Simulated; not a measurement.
# La3AlN: what a guessed cell relaxes into, part 2 of 3

The task: take a trial cell of La3AlN to zero force and stress.

DFT PBE, scalar-relativistic, plane waves, PAW. The steps go on from the part before.

## (4) Another rough relaxation

The end of the coarse run is made exact in the group found at a tolerance of 0.06 Å and reduced to its primitive cell.

The input, input.yaml:

```yaml
crystal:
  lattice:
    - [6.718423463, 0.0, 0.0]
    - [-3.3592117315, 5.8183253923, 0.0]
    - [0.0, 0.0, 3.6159680549]
  atoms:
    - { symbol: La, position: [0.5, 0.0, 0.0] }
    - { symbol: La, position: [0.0, 0.5, 0.0] }
    - { symbol: La, position: [0.5, 0.5, 0.0] }
    - { symbol: Al, position: [0.0, 0.0, 0.0] }
    - { symbol: "N", position: [0.0, 0.0, 0.5] }
basis:
  ecutwfc: 420
kpoints:
  mp_grid: { grid: [3, 3, 6] }
hamiltonian:
  xc: pbe
scf:
  occupations: { method: gaussian, width: 0.1 }
  lower_state_search: "off"
output:
  forces: true
  stress: true
  eigenvalues: true
relax:
  adjacent_minimum: "off"
  f_tol: 0.04
  max_steps: 70
  cell: { stress_tol: 0.4 }
```

Started as:

```
$ dft run input.yaml --threads 1 --pin off --max-ram 2560MiB --backend cpu --events-out ev --progress --plain --runs-dir out
```

What it wrote:

```text
Warning: RAYON_NUM_THREADS=1 ignored (pool sized by the plan → 1); use --threads N
Engine: dft, x86_64-unknown-linux-gnu
Pseudopotentials: kind: paw
Pseudopotential: La, paw, valence charge 11, recommended cutoff 420 eV (normal), La.paw
Pseudopotential: Al, paw, valence charge 3, recommended cutoff 420 eV (normal), Al.paw
Pseudopotential: N, paw, valence charge 5, recommended cutoff 420 eV (normal), N.paw
Functional definition: PBE
  parameter kappa = 0.804
  parameter beta = 0.06672455060314922
  exchange = pbe_x(kappa = kappa, mu = beta*pi^2/3)
  correlation = pbe_c(beta = beta)
Crystal: 5 atoms, lattice volume = 141.348 Å³
Basis set: ecut = 420 eV, 2785 PW (Γ), exchange–correlation on 90×90×50 points (8 copies of the dense FFT grid, shifted against one another)
Bands: 26, of which v1, the nominal top of the filled ones, is band 21 counted from 1 (20 counted from 0)
Symmetry: 24 space group operations
Space group: P6/mmm (ITA 191), of the structure as read, at distance tolerance 5.2e-5 Å
k-points: 12 of 54
Non-local potential: La, projectors of the file, l = 0: 3, l = 1: 2, l = 2: 2, l = 3: 3
Non-local potential: Al, projectors of the file, l = 0: 2, l = 1: 2, l = 2: 1
Non-local potential: N, projectors of the file, l = 0: 2, l = 1: 2, l = 2: 1
PAW form: soft (Blöchl's): semilocal exchange-correlation on the pseudo side does not see the compensation charge
PAW one-centre angular grid: La, 590 points (default); XC on 64 Gauss nodes
PAW one-centre angular grid: Al, 110 points (default); XC on 64 Gauss nodes
PAW one-centre angular grid: N, 110 points (default); XC on 64 Gauss nodes
Initial density: superposition of atomic densities (neutral atoms: chi_scale 0, normalization atom), corrected by the library's trained network
Initial wavefunctions: pseudopotential atomic-orbital guess
Functional: x = pbe(κ = 0.804, μ = 0.2195149727645171), c = pbe(β = 0.06672455060314922)
SCF iter   1: F=—  HF=-19669.889132 eV  |F-HF|=—  |Δ(HF+E_count)|=         —  Δρ=6.32e-3  dr2=8.57e-2  ethr=1.77e-3  ⟨swp⟩=5.8  Hψ=1496  notcnv=0
preconditioner: auto → Kerker (q_TF=auto, 2.220 Å⁻¹)  [metal: Δε(μ)=0.005 eV  Ē_g=10.939 eV  σ=0.100 eV  W_gap=0.03  n_scr=32 (ndim 8)  ℏωp=18.5 eV  f_vac=0.000  D(μ)=7.83/eV (n_scr^D=68)]
SCF iter   2: F=—  HF=-19669.883538 eV  |F-HF|=—  |Δ(HF+E_count)|=   5.59e-3  Δρ=3.97e-3  dr2=2.61e-2  ethr=2.09e-4  ⟨swp⟩=2.4  Hψ=551  notcnv=0
SCF iter   3: F=—  HF=-19669.882018 eV  |F-HF|=—  |Δ(HF+E_count)|=   1.52e-3  Δρ=2.06e-3  dr2=8.72e-3  ethr=6.38e-5  ⟨swp⟩=2.0  Hψ=390  notcnv=0
SCF iter   4: F=—  HF=-19669.881762 eV  |F-HF|=—  |Δ(HF+E_count)|=   2.56e-4  Δρ=9.45e-4  dr2=2.08e-3  ethr=2.13e-5  ⟨swp⟩=1.7  Hψ=349  notcnv=0
SCF iter   5: F=—  HF=-19669.881602 eV  |F-HF|=—  |Δ(HF+E_count)|=   1.60e-4  Δρ=2.33e-4  dr2=2.08e-4  ethr=5.07e-6  ⟨swp⟩=2.0  Hψ=452  notcnv=0
SCF iter   6: F=—  HF=-19669.881578 eV  |F-HF|=—  |Δ(HF+E_count)|=   2.39e-5  Δρ=7.05e-5  dr2=1.30e-5  ethr=5.08e-7  ⟨swp⟩=1.9  Hψ=410  notcnv=0
SCF iter   7: F=—  HF=-19669.881604 eV  |F-HF|=—  |Δ(HF+E_count)|=   2.59e-5  Δρ=1.74e-5  dr2=5.73e-7  ethr=3.18e-8  ⟨swp⟩=2.0  Hψ=417  notcnv=0
SCF iter   8: F=-19669.881604 eV  HF=-19669.881604 eV  |F-HF|=6.90e-9  |Δ(HF+E_count)|=   1.23e-7  Δρ=3.62e-6  dr2=2.97e-8  ethr=2.44e-10  ⟨swp⟩=8.9  Hψ=1495  notcnv=0
SCF 1 converged in 8 iterations: F = -19669.881604 eV  dr2 = 2.97e-8
relax step   1: F+E_penalty+E_count = -19669.88160425 eV  Δ(F+E_penalty+E_count) = +0.000e0 eV  max|allowed force component| = 4.049e-30 eV/Å  Δτ_max = 0.0000 Å  P = +0.614 GPa  Ω = 141.348 Å³  (8 SCF iters, dr2 threshold 1.00e-7 eV, accepted)
Crystal: 5 atoms, lattice volume = 142.734 Å³
Initial density: handed on by an earlier stage of this run
Initial wavefunctions: those handed on with the density
iter 1 solved again at ethr=7.07e-6 eV; its pass at ethr=3.10e-3 eV (dr2=2.90e-3 eV) is discarded
SCF iter   1: F=—  HF=-19669.884896 eV  |F-HF|=—  |Δ(HF+E_count)|=         —  Δρ=7.24e-4  dr2=2.97e-3  ethr=7.07e-6  ⟨swp⟩=2.4  Hψ=1994  notcnv=0
preconditioner: auto → Kerker (q_TF=auto, 2.216 Å⁻¹)  [metal: Δε(μ)=0.006 eV  Ē_g=10.950 eV  σ=0.100 eV  W_gap=0.03  n_scr=32 (ndim 8)  ℏωp=18.4 eV  f_vac=0.000  D(μ)=7.81/eV (n_scr^D=68)]
SCF iter   2: F=—  HF=-19669.884505 eV  |F-HF|=—  |Δ(HF+E_count)|=   3.91e-4  Δρ=4.46e-4  dr2=7.93e-4  ethr=7.07e-6  ⟨swp⟩=1.6  Hψ=321  notcnv=0
SCF iter   3: F=—  HF=-19669.884379 eV  |F-HF|=—  |Δ(HF+E_count)|=   1.26e-4  Δρ=4.10e-4  dr2=5.35e-4  ethr=1.93e-6  ⟨swp⟩=2.0  Hψ=407  notcnv=0
SCF iter   4: F=—  HF=-19669.884306 eV  |F-HF|=—  |Δ(HF+E_count)|=   7.27e-5  Δρ=9.69e-5  dr2=1.68e-5  ethr=1.31e-6  ⟨swp⟩=2.0  Hψ=366  notcnv=0
SCF iter   5: F=—  HF=-19669.884349 eV  |F-HF|=—  |Δ(HF+E_count)|=   4.28e-5  Δρ=2.70e-5  dr2=1.65e-6  ethr=4.10e-8  ⟨swp⟩=2.0  Hψ=423  notcnv=0
SCF iter   6: F=-19669.884349 eV  HF=-19669.884349 eV  |F-HF|=2.63e-9  |Δ(HF+E_count)|=   4.58e-8  Δρ=7.32e-6  dr2=1.00e-7  ethr=1.22e-9  ⟨swp⟩=7.9  Hψ=1633  notcnv=0
SCF 2 converged in 6 iterations: F = -19669.884349 eV  dr2 = 1.00e-7
relax step   2: F+E_penalty+E_count = -19669.88434883 eV  Δ(F+E_penalty+E_count) = -2.745e-3 eV  max|allowed force component| = 4.197e-30 eV/Å  Δτ_max = 0.0000 Å  P = +0.183 GPa  Ω = 142.734 Å³  energy of the carried Pulay correction = -6.031e-4 eV  (6 SCF iters, dr2 threshold 5.00e-7 eV, accepted)
Crystal: 5 atoms, lattice volume = 143.122 Å³
iter 1 solved again at ethr=2.33e-6 eV; its pass at ethr=3.10e-3 eV (dr2=9.54e-4 eV) is discarded
SCF iter   1: F=—  HF=-19669.885103 eV  |F-HF|=—  |Δ(HF+E_count)|=         —  Δρ=5.69e-4  dr2=1.01e-3  ethr=2.33e-6  ⟨swp⟩=2.2  Hψ=2019  notcnv=0
preconditioner: auto → Kerker (q_TF=auto, 2.215 Å⁻¹)  [metal: Δε(μ)=0.017 eV  Ē_g=10.944 eV  σ=0.100 eV  W_gap=0.10  n_scr=32 (ndim 8)  ℏωp=18.4 eV  f_vac=0.000  D(μ)=7.67/eV (n_scr^D=68)]
SCF iter   2: F=—  HF=-19669.884942 eV  |F-HF|=—  |Δ(HF+E_count)|=   1.62e-4  Δρ=2.99e-4  dr2=4.23e-4  ethr=2.33e-6  ⟨swp⟩=2.0  Hψ=357  notcnv=0
SCF iter   3: F=—  HF=-19669.884939 eV  |F-HF|=—  |Δ(HF+E_count)|=   2.05e-6  Δρ=1.78e-4  dr2=9.25e-5  ethr=1.03e-6  ⟨swp⟩=1.9  Hψ=343  notcnv=0
SCF iter   4: F=—  HF=-19669.884917 eV  |F-HF|=—  |Δ(HF+E_count)|=   2.20e-5  Δρ=3.63e-5  dr2=3.39e-6  ethr=2.26e-7  ⟨swp⟩=2.0  Hψ=400  notcnv=0
SCF iter   5: F=-19669.884917 eV  HF=-19669.884917 eV  |F-HF|=4.44e-8  |Δ(HF+E_count)|=   2.51e-7  Δρ=9.21e-6  dr2=2.19e-7  ethr=1.22e-9  ⟨swp⟩=5.6  Hψ=1720  notcnv=0
SCF 3 converged in 5 iterations: F = -19669.884917 eV  dr2 = 2.19e-7
relax step   3: F+E_penalty+E_count = -19669.88491714 eV  Δ(F+E_penalty+E_count) = -5.683e-4 eV  max|allowed force component| = 2.524e-30 eV/Å  Δτ_max = 0.0000 Å  P = +0.006 GPa  Ω = 143.122 Å³  energy of the carried Pulay correction = -7.830e-4 eV  (5 SCF iters, dr2 threshold 5.00e-7 eV, accepted)
Basis set: ecut = 420 eV, 2785 PW (Γ), exchange–correlation on 96×96×50 points (8 copies of the dense FFT grid, shifted against one another)
Initial wavefunctions: pseudopotential atomic-orbital guess (no wavefunctions were taken with the density)
iter 1 solved again at ethr=1.49e-6 eV; its pass at ethr=3.10e-3 eV (dr2=6.11e-4 eV) is discarded
SCF iter   1: F=—  HF=-19669.885668 eV  |F-HF|=—  |Δ(HF+E_count)|=         —  Δρ=3.20e-5  dr2=5.46e-7  ethr=1.49e-6  ⟨swp⟩=4.1  Hψ=2314  notcnv=0
eigensolver tolerance schedule: the retry pair's looser diagonalisation over-reported the residual by 1118.66 of it (diagonalisation noise at 1.16 of the residual, at the tolerance the schedule requests for it); recorded, not acted on — ethr = c·dr2/N_el stays at c = 1.0e-1
preconditioner: auto → Kerker (q_TF=auto, 2.215 Å⁻¹)  [metal: Δε(μ)=0.015 eV  Ē_g=10.944 eV  σ=0.100 eV  W_gap=0.09  n_scr=32 (ndim 8)  ℏωp=18.4 eV  f_vac=0.000  D(μ)=7.62/eV (n_scr^D=68)]
SCF iter   2: F=—  HF=-19669.885773 eV  |F-HF|=—  |Δ(HF+E_count)|=   1.06e-4  Δρ=1.74e-5  dr2=1.83e-7  ethr=1.33e-9  ⟨swp⟩=2.8  Hψ=683  notcnv=0
SCF iter   3: F=—  HF=-19669.885774 eV  |F-HF|=—  |Δ(HF+E_count)|=   1.60e-7  Δρ=8.81e-6  dr2=7.25e-8  ethr=4.47e-10  ⟨swp⟩=2.0  Hψ=373  notcnv=0
SCF iter   4: F=—  HF=-19669.885774 eV  |F-HF|=—  |Δ(HF+E_count)|=   5.01e-8  Δρ=2.12e-6  dr2=8.53e-9  ethr=1.77e-10  ⟨swp⟩=2.0  Hψ=423  notcnv=0
SCF iter   5: F=-19669.885774 eV  HF=-19669.885774 eV  |F-HF|=6.58e-10  |Δ(HF+E_count)|=  1.35e-10  Δρ=1.17e-6  dr2=2.54e-9  ethr=7.80e-12  ⟨swp⟩=5.8  Hψ=1237  notcnv=0
SCF 4 converged in 5 iterations: F = -19669.885774 eV  dr2 = 2.54e-9
relax step   4: F+E_penalty+E_count = -19669.88577364 eV  Δ(F+E_penalty+E_count) = -8.565e-4 eV  max|allowed force component| = 8.283e-31 eV/Å  Δτ_max = 0.0000 Å  P = +0.015 GPa  Ω = 143.122 Å³  stress off target by 1.05e-1 GPa  SCF on the basis re-selected at this cell (its energy is not comparable with the rows above)  (5 SCF iters)
basis re-selected at this cell: Δ(F+E_penalty+E_count) = -8.565e-4 eV, ΔP = +0.009 GPa vs the last step (what re-selecting the basis moved, of the pressure what is left beyond the Pulay correction that the steps carried, after the strain that the cell walked since its last selection, with what the two solves' SCF thresholds leave and, on support functions, any second-order correction that the steps lacked; it is no measure of the basis error at this ecutwfc). The dense FFT grid was sized anew with the basis: this SCF ran on 48×48×25 points, the steps before it on 45×45×25, so part of this shift can come from that change (see relax.cell in the input reference). This SCF's stress stands 1.05e-1 GPa from its target on what of the cell is left free (relax.cell.stress_tol is 4.00e-1 GPa) and its largest allowed force component is 8.28e-31 eV/Å (relax.f_tol is 4.00e-2 eV/Å): within both
SCF converged after 5 iterations
Free energy (F): -19669.885774 eV
Harris-Foulkes:  -19669.885774 eV  (|F-HF|=6.58e-10)
Internal energy: -19669.847690 eV  (E = F + TS)
E sigma→0 (E₀):  -19669.866732 eV
Entropy (-TS):   -0.038083 eV (-7.617 meV/atom)
Fermi energy:    9.751338 eV
--- Per-component energies (eV) ---
  E_band       = -159.288441
  E_kinetic    = 730.694010
  E_local      = -1340.681527  (includes V_loc(G=0)·N_el)
  E_nonlocal   = 341.504410
  E_hartree    = 433.000759
  E_xc         = -516.632056
  E_vxc        = -546.436825  (∫ρ·V_xc dr)
  E_paw        = -16841.821236  (= ΣΔE_a)
  E_vpaw       = -210.370144  (= ΣTr[D̂ρ^β])
  E_aug_tail   = 0.000083  (compensation charges beyond the density's cutoff)
  E_ewald      = -2475.912132
  E_smearing   = -0.038083  (= −TS)
  E_closure    = -0.000000  (closes the sum)
  Σ components = -19669.885774   (vs F -19669.885774, Δ=0.00e0)
--- Forces (eV/Å), atoms counted from 1 ---
  atom   1  La     0.00000000    -0.00000000     0.00000000
  atom   2  La     0.00000000    -0.00000000    -0.00000000
  atom   3  La    -0.00000000    -0.00000000     0.00000000
  atom   4  Al     0.00000000    -0.00000000     0.00000000
  atom   5  N     -0.00000000     0.00000000     0.00000000
  max |Σ_I F_I| component: 1.51e-30 eV/Å
--- Stress (GPa, compression-positive) ---
       -0.029793       0.000000      -0.000000
       -0.000000      -0.029793       0.000000
       -0.000000       0.000000       0.104938
  P = ⅓ Tr σ = 0.0151 GPa (0.151 kbar)
--- Band table (eV; the first three rows and the last of 12) ---
  k-point 0: bands = ["-23.4288", "-23.1232", "-23.1232", "-8.2603", "-7.5662", "-7.5662", "-6.6485", "-6.4125", "-6.3746", "-6.3746", "-6.0827", "-6.0827", "-4.7044", "5.3669", "6.5194", "6.5194", "6.8064", "7.3369", "8.5264", "8.7317", "8.7317", "9.9115", "9.9115", "10.7248", "10.8729", "11.0568"]
  k-point 1: bands = ["-23.4060", "-23.1018", "-23.1018", "-8.2241", "-7.5343", "-7.5343", "-6.9158", "-6.6076", "-6.6076", "-6.3914", "-6.0627", "-6.0627", "-4.5902", "4.4142", "6.5846", "6.5846", "7.5255", "7.8541", "8.9005", "8.9005", "9.1528", "9.3198", "10.6496", "10.6496", "10.7072", "10.7072"]
  k-point 2: bands = ["-23.3597", "-23.0585", "-23.0585", "-8.1500", "-7.4693", "-7.4693", "-7.4044", "-7.0420", "-7.0420", "-6.3485", "-6.0224", "-6.0224", "-4.3456", "3.2585", "6.6794", "6.6794", "7.9465", "8.1155", "8.9117", "9.2360", "9.2360", "10.1465", "10.1465", "10.6744", "10.9171", "11.0505"]
  k-point 11: bands = ["-23.1900", "-23.1900", "-23.0374", "-7.4403", "-7.4403", "-7.3742", "-7.3742", "-7.2499", "-7.2229", "-6.6648", "-6.6648", "-6.2905", "-4.2283", "3.0863", "7.0865", "7.0865", "8.6267", "8.6267", "8.8902", "8.8902", "9.2159", "10.1741", "10.1741", "10.3311", "10.6520", "10.6520"]
--- Relaxed structure (3 steps of the walk, 3 accepted, 1 SCFs on fresh bases) ---
  F+E_penalty+E_count = -19669.88577364 eV   max|allowed force component| = 8.283e-31 eV/Å   (the final SCF, on the basis selected at the relaxed cell)
  cell:  # Å, volume = 143.1220 Å³
    - [6.740883923375733, 1.3247784838484192e-33, -1.1383232819758967e-18]
    - [-3.3704419616878667, 5.8377767216055005, 5.69161640987948e-19]
    - [-6.126646595672787e-19, -2.6738173976822646e-34, 3.6369898148459416]
  atoms:
    - { symbol: La, position: [0.5, -4.9996459302103334e-37, -2.407412430484045e-35] }
    - { symbol: La, position: [7.111636056488592e-39, 0.5, 2.407412430484045e-35] }
    - { symbol: La, position: [0.5, 0.5, 0.0] }
    - { symbol: Al, position: [1.3626779891794782e-36, -4.137638011208296e-37, -1.109620989424837e-37] }
    - { symbol: N, position: [0.0, -1.1533665956243126e-35, 0.5000000000000001] }
```

It took 61 s on 1 thread of Intel Xeon at 2.50GHz (Skylake/Cascade Lake), shared host; peak memory 0.43 GiB.

Relaxation path:

```
step  energy from step 1 (eV/cell)  largest force component (eV/Å)  pressure (GPa)  volume (Å³)
   1                        0.0000                          0.0000            0.61       141.35
   2                       -0.0027                          0.0000            0.18       142.73
   3                       -0.0033                          0.0000            0.01       143.12
   4                       -0.0042                          0.0000            0.02       143.12
```

Step 1 is the start. Step 4 repeats the geometry before it on a plane-wave basis chosen anew for that cell, so its energy need not be comparable with the rows above.

|  | before | after | change |
| --- | --- | --- | --- |
| a (Å) | 6.718 | 6.741 | +0.3 % |
| b (Å) | 6.718 | 6.741 | +0.3 % |
| c (Å) | 3.616 | 3.637 | +0.6 % |
| volume (Å³/atom) | 28.27 | 28.62 | +1.3 % |
| shortest distance (Å) | 1.808 | 1.818 | +0.6 % |
| space group (0.01 Å) | P6/mmm | P6/mmm | same |

Forces and stress were held to the start's 24 operations: a distortion of lower symmetry was not tested.

[end of part 2 of 3]
